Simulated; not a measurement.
# KTaO3 (perovskite): bands and what follows from them, part 2 of 2

Aim: the bands of KTaO3 (perovskite) near the Fermi level, with what follows from them: effective masses.

DFT PBE with spin–orbit coupling, plane waves, PAW. Earlier steps stand in the parts before.

## (3) Levels about the band edges

Input file input.yaml:

```yaml
crystal:
  lattice:
    - [3.9882991392, 0.0, 0.0]
    - [0.0, 3.9882991392, 0.0]
    - [0.0, 0.0, 3.9882991392]
  atoms:
    - { symbol: K, position: [0.0, 0.0, 0.0] }
    - { symbol: Ta, position: [0.5, 0.5, 0.5] }
    - { symbol: O, position: [0.0, 0.5, 0.5] }
    - { symbol: O, position: [0.5, 0.5, 0.0] }
    - { symbol: O, position: [0.5, 0.0, 0.5] }
basis:
  ecutwfc: 420
  ecutrho_ratio: 4
kpoints:
  mp_grid: { grid: [6, 6, 6] }
hamiltonian:
  xc: pbe
scf:
  occupations: { method: gaussian, width: 0.05 }
output:
  forces: true
  stress: true
  eigenvalues: true
  populations: true
  eigenstates:
    kpoints:
      - [-0.5, -0.5, -0.5]
      - [-0.49238291, -0.5, -0.5]
      - [-0.50761709, -0.5, -0.5]
      - [-0.5, -0.49238291, -0.5]
      - [-0.5, -0.50761709, -0.5]
      - [-0.5, -0.5, -0.49238291]
      - [-0.5, -0.5, -0.50761709]
      - [-0.494613904, -0.494613904, -0.5]
      - [-0.505386096, -0.505386096, -0.5]
      - [-0.494613904, -0.5, -0.494613904]
      - [-0.505386096, -0.5, -0.505386096]
      - [-0.5, -0.494613904, -0.494613904]
      - [-0.5, -0.505386096, -0.505386096]
      - [-0.495602271, -0.495602271, -0.495602271]
      - [-0.504397729, -0.504397729, -0.504397729]
      - [0.0, 0.0, 0.0]
      - [0.00761709, 0.0, 0.0]
      - [-0.00761709, 0.0, 0.0]
      - [0.0, 0.00761709, 0.0]
      - [0.0, -0.00761709, 0.0]
      - [0.0, 0.0, 0.00761709]
      - [0.0, 0.0, -0.00761709]
      - [0.005386096, 0.005386096, 0.0]
      - [-0.005386096, -0.005386096, 0.0]
      - [0.005386096, 0.0, 0.005386096]
      - [-0.005386096, 0.0, -0.005386096]
      - [0.0, 0.005386096, 0.005386096]
      - [0.0, -0.005386096, -0.005386096]
      - [0.004397729, 0.004397729, 0.004397729]
      - [-0.004397729, -0.004397729, -0.004397729]
    de_dk: true
    e_range: [-1.640631717759, 1.640631713784]
magnetization:
  noncollinear: true
  spin_orbit: true
```

On the command line:

```bash
dft run input.yaml --threads 8 --pin off --max-ram 15360MiB --backend cpu --events-out ev --progress --plain --runs-dir out
```

The program printed:

```text
Warning: RAYON_NUM_THREADS=8 ignored (pool sized by the plan → 8); use --threads N
Engine: dft, aarch64-unknown-linux-gnu
Pseudopotentials: kind: paw_fr
Pseudopotential: K, paw_fr, valence charge 9, recommended cutoff 420 eV (normal), K.paw#standard-fr
Pseudopotential: Ta, paw_fr, valence charge 13, recommended cutoff 420 eV (normal), Ta.paw#standard-fr
Pseudopotential: O, paw_fr, valence charge 6, recommended cutoff 420 eV (normal), O.paw#standard-fr
Functional definition: PBE
  parameter kappa = 0.804
  parameter beta = 0.06672455060314922
  exchange = pbe_x(kappa = kappa, mu = beta*pi^2/3)
  correlation = pbe_c(beta = beta)
non-collinear run that drives no moment, with spin-orbit: no starting moment large enough to seed its density (crystal.atoms[].spin), no starting occupations that ask for one, no magnetisation constraint and no magnetic field, so the semilocal B_xc is pinned to zero
Crystal: 5 atoms, lattice volume = 63.440 Å³
Basis set: ecut = 420 eV, 1237 PW (Γ), exchange–correlation on 54×54×54 points (8 copies of the dense FFT grid, shifted against one another)
Bands: 50, of which v1, the nominal top of the filled ones, is band 40 counted from 1 (39 counted from 0)
Symmetry: 48 space group operations + 48 with time reversal
Magnetic group: BNS 221.93 (UNI 1595), of the structure as read, at distance tolerance 4.0e-5 Å
k-points: 20 of 216
Projection manifold: j_resolved (fully-relativistic pseudo-atomic orbitals)
Non-local potential: K, projectors of the file, l = 0: 3, l = 1: 4, l = 2: 4
Non-local potential: Ta, projectors of the file, l = 0: 3, l = 1: 4, l = 2: 4, l = 3: 2
Non-local potential: O, projectors of the file, l = 0: 2, l = 1: 4, l = 2: 2
PAW form: soft (Blöchl's): semilocal exchange-correlation on the pseudo side does not see the compensation charge
PAW one-centre angular grid: K, 110 points (default); XC on 64 Gauss nodes
PAW one-centre angular grid: Ta, 590 points (default); XC on 64 Gauss nodes
PAW one-centre angular grid: O, 110 points (default); XC on 64 Gauss nodes
Initial density: superposition of atomic densities (chi_scale 0.1, normalization cell, long waves kept (reshape's long-wave potential 0.00 eV rms))
Initial wavefunctions: pseudopotential atomic-orbital guess
Functional: x = pbe(κ = 0.804, μ = 0.2195149727645171), c = pbe(β = 0.06672455060314922)
SCF iter   1: F=—  HF=-13201.319507 eV  |F-HF|=—  |Δ(HF+E_count)|=         —  Δρ=5.79e-2  dr2=2.06e0  dr2_m=0.00e0 (ungated)  ethr=3.10e-3  |M|=0.00e0 ∫|m|=0.00e0 μB  |m|>n=0.0e0 m-floor=0.0e0 τ_xc=0.0e0  β_m=0.30  ⟨swp⟩=8.7  Hψ=2600  notcnv=0  defer=4
preconditioner: auto → Resta (q_TF=auto, 2.526 Å⁻¹)  ε∞=4.4  [insulator: Δε(μ)=2.649 eV  Ē_g=13.847 eV  σ=0.050 eV  W_gap=1.00  n_scr=18 (ndim 8)  ℏωp=25.5 eV  f_vac=0.000  D(μ)=0.00/eV (n_scr^D=0)  ε∞_Penn≈4.4]
spin=Noncollinear: Resta preconditioning applied to the charge; magnetization (m_x, m_y, m_z) channels mix plain (no charge-response kernel on spin).
SCF iter   2: F=—  HF=-13200.994933 eV  |F-HF|=—  |Δ(HF+E_count)|=   3.25e-1  Δρ=4.04e-2  dr2=9.16e-1  dr2_m=0.00e0 (ungated)  ethr=3.10e-3  |M|=0.00e0 ∫|m|=0.00e0 μB  |m|>n=0.0e0 m-floor=0.0e0 τ_xc=0.0e0  β_m=0.57  ⟨swp⟩=2.0  Hψ=649  notcnv=0  defer=74
SCF iter   3: F=—  HF=-13200.780299 eV  |F-HF|=—  |Δ(HF+E_count)|=   2.15e-1  Δρ=1.23e-2  dr2=1.03e-1  dr2_m=0.00e0 (ungated)  ethr=2.29e-3  |M|=0.00e0 ∫|m|=0.00e0 μB  |m|>n=0.0e0 m-floor=0.0e0 τ_xc=0.0e0  β_m=0.56  ⟨swp⟩=2.1  Hψ=845  notcnv=0  defer=78
SCF iter   4: F=—  HF=-13200.768888 eV  |F-HF|=—  |Δ(HF+E_count)|=   1.14e-2  Δρ=4.41e-3  dr2=8.33e-3  dr2_m=0.00e0 (ungated)  ethr=2.57e-4  |M|=0.00e0 ∫|m|=0.00e0 μB  |m|>n=0.0e0 m-floor=0.0e0 τ_xc=0.0e0  β_m=0.78  ⟨swp⟩=2.4  Hψ=855  notcnv=0  defer=78
SCF iter   5: F=—  HF=-13200.771384 eV  |F-HF|=—  |Δ(HF+E_count)|=   2.50e-3  Δρ=8.13e-4  dr2=2.30e-4  dr2_m=0.00e0 (ungated)  ethr=2.08e-5  |M|=0.00e0 ∫|m|=0.00e0 μB  |m|>n=0.0e0 m-floor=0.0e0 τ_xc=0.0e0  β_m=0.88  ⟨swp⟩=2.8  Hψ=873  notcnv=0  defer=78
SCF iter   6: F=—  HF=-13200.771595 eV  |F-HF|=—  |Δ(HF+E_count)|=   2.11e-4  Δρ=1.32e-4  dr2=6.50e-6  dr2_m=0.00e0 (ungated)  ethr=5.75e-7  |M|=0.00e0 ∫|m|=0.00e0 μB  |m|>n=0.0e0 m-floor=0.0e0 τ_xc=0.0e0  β_m=0.94  ⟨swp⟩=2.0  Hψ=752  notcnv=0  defer=78
SCF iter   7: F=—  HF=-13200.771606 eV  |F-HF|=—  |Δ(HF+E_count)|=   1.07e-5  Δρ=2.24e-5  dr2=2.81e-7  dr2_m=0.00e0 (ungated)  ethr=1.63e-8  |M|=0.00e0 ∫|m|=0.00e0 μB  |m|>n=0.0e0 m-floor=0.0e0 τ_xc=0.0e0  β_m=0.97  ⟨swp⟩=2.0  Hψ=771  notcnv=0  defer=78
SCF iter   8: F=—  HF=-13200.771605 eV  |F-HF|=—  |Δ(HF+E_count)|=   1.04e-6  Δρ=5.46e-6  dr2=2.38e-8  dr2_m=0.00e0 (ungated)  ethr=7.01e-10  |M|=0.00e0 ∫|m|=0.00e0 μB  |m|>n=0.0e0 m-floor=0.0e0 τ_xc=0.0e0  β_m=0.99  ⟨swp⟩=2.0  Hψ=737  notcnv=0  defer=78
SCF iter   9: F=—  HF=-13200.771605 eV  |F-HF|=—  |Δ(HF+E_count)|=   4.33e-8  Δρ=1.09e-6  dr2=6.60e-10  dr2_m=0.00e0 (ungated)  ethr=5.95e-11  |M|=0.00e0 ∫|m|=0.00e0 μB  |m|>n=0.0e0 m-floor=0.0e0 τ_xc=0.0e0  β_m=0.99  ⟨swp⟩=2.0  Hψ=754  notcnv=0  defer=78
SCF iter  10: F=-13200.771605 eV  HF=-13200.771605 eV  |F-HF|=3.82e-11  |Δ(HF+E_count)|=   1.14e-9  Δρ=1.68e-7  dr2=9.40e-12  dr2_m=0.00e0 (ungated)  ethr=1.00e-12  |M|=0.00e0 ∫|m|=0.00e0 μB  |m|>n=0.0e0 m-floor=0.0e0 τ_xc=0.0e0  ⟨swp⟩=14.0  Hψ=3109  notcnv=0
SCF 1 converged in 10 iterations: F = -13200.771605 eV  dr2 = 9.40e-12
NSCF: frozen V_eff on 30 k-points
SCF converged after 10 iterations
Magnetization: |M| = 0.0000 μB,  M = (+0.0000, +0.0000, +0.0000) μB
Absolute magnetization: 0.0000 μB (∫|m|)
  site 0: m = (+0.0000, +0.0000, +0.0000) μB, |m| = 0.0000 μB  (R = 1.16 Å)
  site 1: m = (+0.0000, +0.0000, +0.0000) μB, |m| = 0.0000 μB  (R = 0.82 Å)
  site 2: m = (+0.0000, +0.0000, +0.0000) μB, |m| = 0.0000 μB  (R = 0.82 Å)
  site 3: m = (+0.0000, +0.0000, +0.0000) μB, |m| = 0.0000 μB  (R = 0.82 Å)
  site 4: m = (+0.0000, +0.0000, +0.0000) μB, |m| = 0.0000 μB  (R = 0.82 Å)
Free energy (F): -13200.771605 eV
Harris-Foulkes:  -13200.771605 eV  (|F-HF|=3.82e-11)
Internal energy: -13200.771605 eV  (E = F + TS)
E sigma→0 (E₀):  -13200.771605 eV
Fermi energy:    9.833356 eV
--- Per-component energies (eV) ---
  E_band       = -254.535507
  E_kinetic    = 1146.582357
  E_local      = -2222.927472  (includes V_loc(G=0)·N_el)
  E_nonlocal   = 167.159298
  E_hartree    = 778.197161
  E_xc         = -575.914123
  E_vxc        = -652.822586  (∫ρ·V_xc dr)
  E_paw        = -9672.538258  (= ΣΔE_a)
  E_vpaw       = -248.928837  (= ΣTr[D̂ρ^β])
  E_aug_tail   = 0.007423  (compensation charges beyond the density's cutoff)
  E_ewald      = -2821.337991
  E_smearing   = -0.000000  (= −TS)
  E_closure    = -0.000000  (closes the sum)
  Σ components = -13200.771605   (vs F -13200.771605, Δ=0.00e0)
--- Forces (eV/Å), atoms counted from 1 ---
  atom   1  K      0.00000000     0.00000000     0.00000000
  atom   2  Ta    -0.00000000     0.00000000    -0.00000000
  atom   3  O     -0.00000000    -0.00000000     0.00000000
  atom   4  O      0.00000000    -0.00000000     0.00000000
  atom   5  O      0.00000000     0.00000000     0.00000000
  max |Σ_I F_I| component: 2.50e-29 eV/Å
--- Stress (GPa, compression-positive) ---
        5.204594       0.000000       0.000000
        0.000000       5.204594       0.000000
        0.000000       0.000000       5.204594
  P = ⅓ Tr σ = 5.2046 GPa (52.046 kbar)
--- Band table (eV; the first three rows and the last of 20) ---
  k-point 0: bands = ["-58.5598", "-58.5598", "-31.4690", "-31.4690", "-22.8107", "-22.8107", "-22.8107", "-22.8107", "-18.5173", "-18.5173", "-8.7376", "-8.7376", "-8.0480", "-8.0480", "-8.0480", "-8.0480", "-2.2462", "-2.2462", "-1.9784", "-1.9784", "-1.9784", "-1.9784", "5.8383", "5.8383", "6.6163", "6.6163", "6.6163", "6.6163", "7.7307", "7.7307", "7.7307", "7.7307", "7.7463", "7.7463", "8.0704", "8.0704", "8.2406", "8.2406", "8.2406", "8.2406", "10.8740", "10.8740", "10.8740", "10.8740", "11.2880", "11.2880", "15.4262", "15.4262", "15.6613", "15.6613"]
  k-point 1: bands = ["-58.5597", "-58.5597", "-31.4714", "-31.4714", "-22.8342", "-22.8342", "-22.8094", "-22.8094", "-18.5101", "-18.5101", "-8.6690", "-8.6690", "-8.0422", "-8.0422", "-7.8898", "-7.8898", "-2.2272", "-2.2272", "-1.9694", "-1.9694", "-1.9514", "-1.9514", "5.5007", "5.5007", "6.2872", "6.2872", "6.5627", "6.5627", "7.3145", "7.3145", "7.3704", "7.3704", "7.5056", "7.5056", "7.6152", "7.6152", "8.0058", "8.0058", "8.1376", "8.1376", "11.0115", "11.0115", "11.6748", "11.6748", "11.9692", "11.9692", "15.6782", "15.6782", "15.8539", "15.8539"]
  k-point 2: bands = ["-58.5596", "-58.5596", "-31.4760", "-31.4760", "-22.8804", "-22.8804", "-22.8068", "-22.8068", "-18.4957", "-18.4957", "-8.6321", "-8.6321", "-8.0307", "-8.0307", "-7.4165", "-7.4165", "-2.1921", "-2.1921", "-1.9513", "-1.9513", "-1.8938", "-1.8938", "4.1308", "4.1308", "6.1074", "6.1074", "6.4103", "6.4103", "6.6216", "6.6216", "6.8415", "6.8415", "6.8935", "6.8935", "7.3897", "7.3897", "7.9139", "7.9139", "8.0631", "8.0631", "11.1128", "11.1128", "13.0364", "13.0364", "13.3091", "13.3091", "15.7069", "15.7069", "16.7489", "16.7489"]
  k-point 19: bands = ["-58.5587", "-58.5587", "-31.4965", "-31.4965", "-22.9372", "-22.9372", "-22.9372", "-22.9372", "-18.4599", "-18.4599", "-7.4187", "-7.4187", "-6.9272", "-6.9272", "-6.9272", "-6.9272", "-2.4862", "-2.4862", "-2.2457", "-2.2457", "-2.2457", "-2.2457", "3.2998", "3.2998", "3.4246", "3.4246", "3.4246", "3.4246", "4.8883", "4.8883", "4.8883", "4.8883", "4.9298", "4.9298", "8.7740", "8.7740", "8.7927", "8.7927", "8.7927", "8.7927", "15.1521", "15.1521", "15.1521", "15.1521", "15.6350", "15.6350", "17.5508", "17.5508", "17.7577", "17.7577"]
--- Löwdin populations: 5 sites ---
  site symbol       q [e]
     0      K      8.2037
     1     Ta     11.3300
     2      O      6.7570
     3      O      6.7570
     4      O      6.7570
  spilling = 0.004888 (of n_electrons = 40.000000)
```

It took 5.3 s on 8 threads of Arm Neoverse V2, shared host; peak memory 0.78 GiB.

Result: volume 12.688 Å³/atom, pressure 5.20 GPa, gap on the mesh 2.08 eV.

## (4) Masses at the band edges

Effective masses from the curvatures, in electron masses (holes for the valence edge):

| edge | band from the edge | degeneracy | x | y | z | [110] | [111] |
| --- | --- | --- | --- | --- | --- | --- | --- |
| valence | 1 | 4 | 2.79 | 2.79 | 2.79 | 2.08 | 1.83 |
| valence | 2 | 4 | 2.79 | 2.79 | 2.79 | 2.08 | 1.83 |
| valence | 3 | 4 | 1.03 | 1.03 | 1.03 | 1.18 | 1.27 |
| conduction | 1 | 4 | 0.74 | 0.74 | 0.74 | 0.52 | 0.42 |
| conduction | 2 | 4 | 0.74 | 0.74 | 0.74 | 0.52 | 0.42 |
| conduction | 3 | 4 | 0.26 | 0.26 | 0.26 | 0.31 | 0.36 |

The edges lie at k = (-0.50, -0.50, -0.50) and (0.00, 0.00, 0.00).

## (5) Results

What follows sums up all 2 parts.

| quantity | value |
| --- | --- |
| gap | 2.08 eV on the path |
| mass at the valence edge, x y z | 2.79 2.79 2.79 |
| mass at the conduction edge, x y z | 0.74 0.74 0.74 |

What this shows: The gap on the path is indirect, 2.08 eV, with the valence top at R and the conduction bottom at Γ. It is the Kohn-Sham gap of a semilocal functional; such gaps usually fall short of measured ones. Electrons are lighter than the top holes: the harmonic means over x, y and z are 0.74 and 2.79.
